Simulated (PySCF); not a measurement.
# C₂H₅BS₂: NMR shifts, electronic excitations and K edges in gas and solvents, part 2 of 2

PySCF 2.14.0. Atoms count from 0. The steps go on from the part before.

## (6) TDDFT and polarisability: CAM-B3LYP/def2-SVPD in acetonitrile

What the job is given:

```
{"job": {"kind": "uv", "xc": "CAM-B3LYP", "basis": "def2-SVPD", "solvent": "acetonitrile", "nstates": 6, "ntriplets": 0}, "charge": 0, "multiplicity": 1}
B      1.714353     0.400072    -0.008454
S      0.858264    -0.785766    -1.034534
C     -0.741617    -0.643236    -0.150512
C     -0.900917     0.752606     0.413226
S      0.689114     1.331023     1.119688
H      2.902488     0.560361    -0.071984
H     -0.743317    -1.398436     0.650881
H     -1.550004    -0.885242    -0.855272
H     -1.192301     1.468142    -0.371107
H     -1.662173     0.779739     1.206921
```

Level: TDDFT CAM-B3LYP/def2-SVPD, vertical, IEF-PCM acetonitrile (non-equilibrium linear response), core orbitals frozen in the response.

Standard output:

```text
coarse grid: 9608 points
cycle   1  E = -900.0443666426  dE =  6.284e-01  |g| = 2.084e-01  |ddm| = 4.036e+00
cycle   2  E = -900.0568333334  dE = -1.247e-02  |g| = 1.531e-01  |ddm| = 6.591e-01
cycle   3  E = -900.0628378856  dE = -6.005e-03  |g| = 3.468e-02  |ddm| = 2.748e-01
cycle   4  E = -900.0632214684  dE = -3.836e-04  |g| = 1.169e-02  |ddm| = 6.891e-02
cycle   5  E = -900.0632600676  dE = -3.860e-05  |g| = 2.624e-03  |ddm| = 2.311e-02
cycle   6  E = -900.0632624491  dE = -2.381e-06  |g| = 8.026e-04  |ddm| = 6.311e-03
final grid: 83976 points
cycle   7  E = -900.1558908823  dE = -1.674e-05  |g| = 2.419e-03  |ddm| = 3.736e-02
cycle   8  E = -900.1558908916  dE = -9.247e-09  |g| = 2.517e-03  |ddm| = 7.314e-03
cycle   9  E = -900.1558925918  dE = -1.700e-06  |g| = 1.194e-04  |ddm| = 3.266e-03
cycle  10  E = -900.1558925977  dE = -5.976e-09  |g| = 7.762e-05  |ddm| = 4.412e-04
cycle  11  E = -900.1558925995  dE = -1.797e-09  |g| = 1.114e-05  |ddm| = 1.413e-04
cycle  12  E = -900.1558925996  dE = -7.662e-11  |g| = 4.368e-06  |ddm| = 3.826e-05
converged SCF energy = -900.1558925996

Static polarisability (au): isotropic 106.892, principal 84.314 112.685 123.677

Singlet excitations
state   eV       nm        f      main configurations
  1   5.2341    236.9   0.15435   H->L 0.97
  2   5.8602    211.6   0.00195   H->L+2 0.42, H->L+1 0.39
  3   6.4505    192.2   0.00485   H-1->L 0.54, H-2->L 0.42
  4   6.5505    189.3   0.00227   H->L+1 0.53, H->L+2 0.34
  5   6.5982    187.9   0.01362   H->L+3 0.45, H-1->L+2 0.14, H->L+4 0.13
  6   6.8820    180.2   0.06116   H-2->L 0.52, H-1->L 0.41
```

It took 29 s on 1 thread of AMD EPYC, shared host; peak memory 0.77 GiB.

Key values: HOMO -8.21 eV, LUMO 0.27 eV; lowest singlet 5.23 eV.

## (7) Ultraviolet spectrum: CAM-B3LYP/def2-SVPD in tetrahydrofuran

Same as in step 6 but for these lines:

```diff
@@ -1,2 +1,2 @@
-{"job": {"kind": "uv", "xc": "CAM-B3LYP", "basis": "def2-SVPD", "solvent": "acetonitrile", "nstates": 6, "ntriplets": 0}, "charge": 0, "multiplicity": 1}
+{"job": {"kind": "uv", "xc": "CAM-B3LYP", "basis": "def2-SVPD", "solvent": "tetrahydrofuran", "nstates": 6, "ntriplets": 0}, "charge": 0, "multiplicity": 1}
 B      1.714353     0.400072    -0.008454
```

Method: TDDFT CAM-B3LYP/def2-SVPD, vertical, IEF-PCM tetrahydrofuran (non-equilibrium linear response), core orbitals frozen in the response.

Standard output:

```text
coarse grid: 9608 points
cycle   1  E = -900.0431263730  dE =  6.296e-01  |g| = 2.099e-01  |ddm| = 4.035e+00
cycle   2  E = -900.0556190832  dE = -1.249e-02  |g| = 1.565e-01  |ddm| = 6.704e-01
cycle   3  E = -900.0619128661  dE = -6.294e-03  |g| = 3.528e-02  |ddm| = 2.796e-01
cycle   4  E = -900.0623045092  dE = -3.916e-04  |g| = 1.206e-02  |ddm| = 7.078e-02
cycle   5  E = -900.0623455019  dE = -4.099e-05  |g| = 2.671e-03  |ddm| = 2.377e-02
cycle   6  E = -900.0623479591  dE = -2.457e-06  |g| = 8.480e-04  |ddm| = 6.462e-03
final grid: 83976 points
cycle   7  E = -900.1549839498  dE = -1.670e-05  |g| = 2.458e-03  |ddm| = 3.746e-02
cycle   8  E = -900.1549839035  dE =  4.631e-08  |g| = 2.585e-03  |ddm| = 7.409e-03
cycle   9  E = -900.1549857070  dE = -1.804e-06  |g| = 1.213e-04  |ddm| = 3.368e-03
cycle  10  E = -900.1549857128  dE = -5.743e-09  |g| = 7.863e-05  |ddm| = 4.314e-04
cycle  11  E = -900.1549857146  dE = -1.819e-09  |g| = 1.135e-05  |ddm| = 1.419e-04
cycle  12  E = -900.1549857147  dE = -7.094e-11  |g| = 4.438e-06  |ddm| = 3.563e-05
converged SCF energy = -900.1549857147

Static polarisability (au): isotropic 100.356, principal 78.194 106.621 116.254

Singlet excitations
state   eV       nm        f      main configurations
  1   5.2312    237.0   0.15906   H->L 0.97
  2   5.8395    212.3   0.00206   H->L+1 0.45, H->L+2 0.36, H->L+7 0.08
  3   6.4514    192.2   0.00500   H-1->L 0.54, H-2->L 0.42
  4   6.5467    189.4   0.00275   H->L+1 0.46, H->L+2 0.41
  5   6.5882    188.2   0.01278   H->L+3 0.45, H->L+4 0.14, H-1->L+2 0.12
  6   6.8823    180.1   0.06383   H-2->L 0.52, H-1->L 0.41
```

Wall time 29 s (1 thread of AMD EPYC, shared host); peak memory 0.75 GiB.

In short: HOMO -8.21 eV, LUMO 0.28 eV; lowest singlet 5.23 eV.

## (8) K-edge absorption: BHandHLYP/def2-SVPD+aug-pcX-1+pcseg-1

Same as in step 7 but for these lines:

```diff
@@ -1,2 +1,2 @@
-{"job": {"kind": "uv", "xc": "CAM-B3LYP", "basis": "def2-SVPD", "solvent": "tetrahydrofuran", "nstates": 6, "ntriplets": 0}, "charge": 0, "multiplicity": 1}
+{"job": {"kind": "xas", "xc": "BHandHLYP", "basis": {"default": "aug-pcX-1", "H": "pcseg-1", "S": "def2-SVPD"}}, "charge": 0, "multiplicity": 1}
 B      1.714353     0.400072    -0.008454
```

Level: core-valence-separated TDA BHandHLYP/aug-pcX-1 H:pcseg-1 S:def2-SVPD, K edges, non-relativistic, gas phase.

Standard output:

```text
coarse grid: 9608 points
cycle   1  E = -900.0968322942  dE =  6.626e-01  |g| = 2.333e-01  |ddm| = 3.814e+00
cycle   2  E = -900.1120226694  dE = -1.519e-02  |g| = 1.627e-01  |ddm| = 6.867e-01
cycle   3  E = -900.1188906616  dE = -6.868e-03  |g| = 5.171e-02  |ddm| = 3.139e-01
cycle   4  E = -900.1196272836  dE = -7.366e-04  |g| = 1.409e-02  |ddm| = 1.002e-01
cycle   5  E = -900.1196805718  dE = -5.329e-05  |g| = 2.530e-03  |ddm| = 2.609e-02
cycle   6  E = -900.1196826938  dE = -2.122e-06  |g| = 1.065e-03  |ddm| = 6.624e-03
final grid: 83976 points
cycle   7  E = -900.1845204769  dE = -3.711e-05  |g| = 2.692e-03  |ddm| = 3.079e-02
cycle   8  E = -900.1845201956  dE =  2.813e-07  |g| = 2.664e-03  |ddm| = 7.154e-03
cycle   9  E = -900.1845221733  dE = -1.978e-06  |g| = 2.382e-04  |ddm| = 4.093e-03
cycle  10  E = -900.1845221903  dE = -1.697e-08  |g| = 7.061e-05  |ddm| = 4.985e-04
cycle  11  E = -900.1845221917  dE = -1.412e-09  |g| = 1.551e-05  |ddm| = 1.225e-04
cycle  12  E = -900.1845221918  dE = -9.163e-11  |g| = 6.794e-06  |ddm| = 3.791e-05
converged SCF energy = -900.1845221918

B K edge
   eV          f      from atoms
  187.242   0.08572   B0
  191.256   0.00833   B0
  191.988   0.00681   B0
  192.139   0.01339   B0
  192.415   0.02996   B0
  192.480   0.00988   B0
  192.690   0.00651   B0
  192.902   0.00279   B0

C K edge
   eV          f      from atoms
  285.334   0.03347   C2 C3
  285.352   0.07127   C3 C2
  286.557   0.01222   C2 C3
  286.568   0.02892   C3 C2
  286.798   0.00112   C3 C2
  286.802   0.00142   C2 C3
  287.089   0.00614   C2 C3
  287.100   0.05741   C3 C2
  287.753   0.00005   C2 C3
  287.755   0.00211   C3 C2
  288.309   0.00066   C2 C3
  288.312   0.00117   C3 C2
```

It took 18 s on 1 thread of AMD EPYC, shared host; peak memory 0.72 GiB.

## (9) Run by run: NMR shifts

Shifts (ppm), means over like atoms, with basis size and wall time:

```csv
run,C2,H5,H6,B0,S1,functions,time
PBE0/pcSseg-1 in acetonitrile,43.1,6.59,3.25,61.7,79,124,18 s
PBE0/pcSseg-1 in tetrahydrofuran,42.8,6.60,3.20,61.5,81,124,15 s
```

The continuum's effect on the ground state:

```csv
solvent,ε,polarisation energy (Eh),μ (D)
tetrahydrofuran,7.43,-0.0051,3.01
acetonitrile,35.69,-0.0064,3.16
```

## (10) Run by run: electronic excitations

Excitations and ground-state properties, with basis size and wall time:

| run | lowest singlet (eV) | brightest (eV) | f | gap (eV) | α (Å³) | μ (D) | functions | time |
| --- | --- | --- | --- | --- | --- | --- | --- | --- |
| CAM-B3LYP/def2-SVPD | 5.31 | 5.31 | 0.113 | 8.52 | 11.14 | 2.28 | 154 | 38 s |
| CAM-B3LYP/def2-SVPD in acetonitrile | 5.23 | 5.23 | 0.154 | 8.48 | 15.84 | 3.24 | 154 | 29 s |
| CAM-B3LYP/def2-SVPD in tetrahydrofuran | 5.23 | 5.23 | 0.159 | 8.49 | 14.87 | 3.06 | 154 | 29 s |

The continuum's effect on the ground state:

| solvent | ε | polarisation energy (Eh) | μ (D) |
| --- | --- | --- | --- |
| tetrahydrofuran | 7.43 | -0.0052 | 3.06 |
| acetonitrile | 35.69 | -0.0065 | 3.24 |

## (11) Results

The summary covers parts 1 to 2.

| quantity | value |
| --- | --- |
| point group | C2 |
| rotational constants (main isotopes) | 5.66, 3.00, 2.05 GHz |
| 13C shifts against TMS (PBE0/pcSseg-1, acetonitrile, means over atoms taken as alike) | 43.1 ppm |
| 1H shifts against TMS (PBE0/pcSseg-1, acetonitrile, means over atoms taken as alike) | 6.59, 3.25 ppm |
| 11B shifts against BF3·OEt2 (PBE0/pcSseg-1, acetonitrile) | 61.7 ppm |
| 33S shifts against CS2 (PBE0/pcSseg-1, acetonitrile, means over atoms taken as alike) | 79 ppm |
| lowest singlet (CAM-B3LYP/def2-SVPD) | 5.31 eV (233 nm), f = 0.113 |
| surface potential, least and greatest | -0.64 V and 1.15 V |
| B K edge | first line 187.24 eV, strongest 187.24 eV (f = 0.086) |
| C K edge | first line 285.33 eV, strongest 285.35 eV (f = 0.071) |
| range of the shift of S1 | 79 to 81 ppm |
| range of the lowest singlet | 5.23 to 5.31 eV |

**Reading.** Over 4 steps the energy fell by 0.130 eV; of the close pairs, B0–H5 changed most, 1.140 to 1.201 Å. At PBE0/pcSseg-1: The widest tensor belongs to S1, S4: span 291 ppm, with a paramagnetic part of -641 ppm. The first singlet state (HOMO→LUMO 0.96) lies at 5.31 eV and is bright. At the B edge the strongest single line lifts a 1s electron of B0 into LUMO (weight 0.85), and it is the first line. At the C edge the strongest single line lifts a 1s electron of C3 and C2 into several orbitals, led by LUMO+7 (weight 0.35), 0.0 eV above the first line. Absolute edge energies from this method are off by several eV; spacings are better. Across the 2 runs the shift of S1 (with its like atoms) moves most, between 79 (PBE0/pcSseg-1 in acetonitrile) and 81 ppm (PBE0/pcSseg-1 in tetrahydrofuran). The continuum holds electrostatics alone: no hydrogen bonds to the solvent, and the gas-phase geometry is kept. The lowest singlet runs from 5.23 eV (CAM-B3LYP/def2-SVPD in tetrahydrofuran) to 5.31 eV (CAM-B3LYP/def2-SVPD), while the orbital gap spans 8.48 to 8.52 eV. The lowest state need not be the same one in every run.
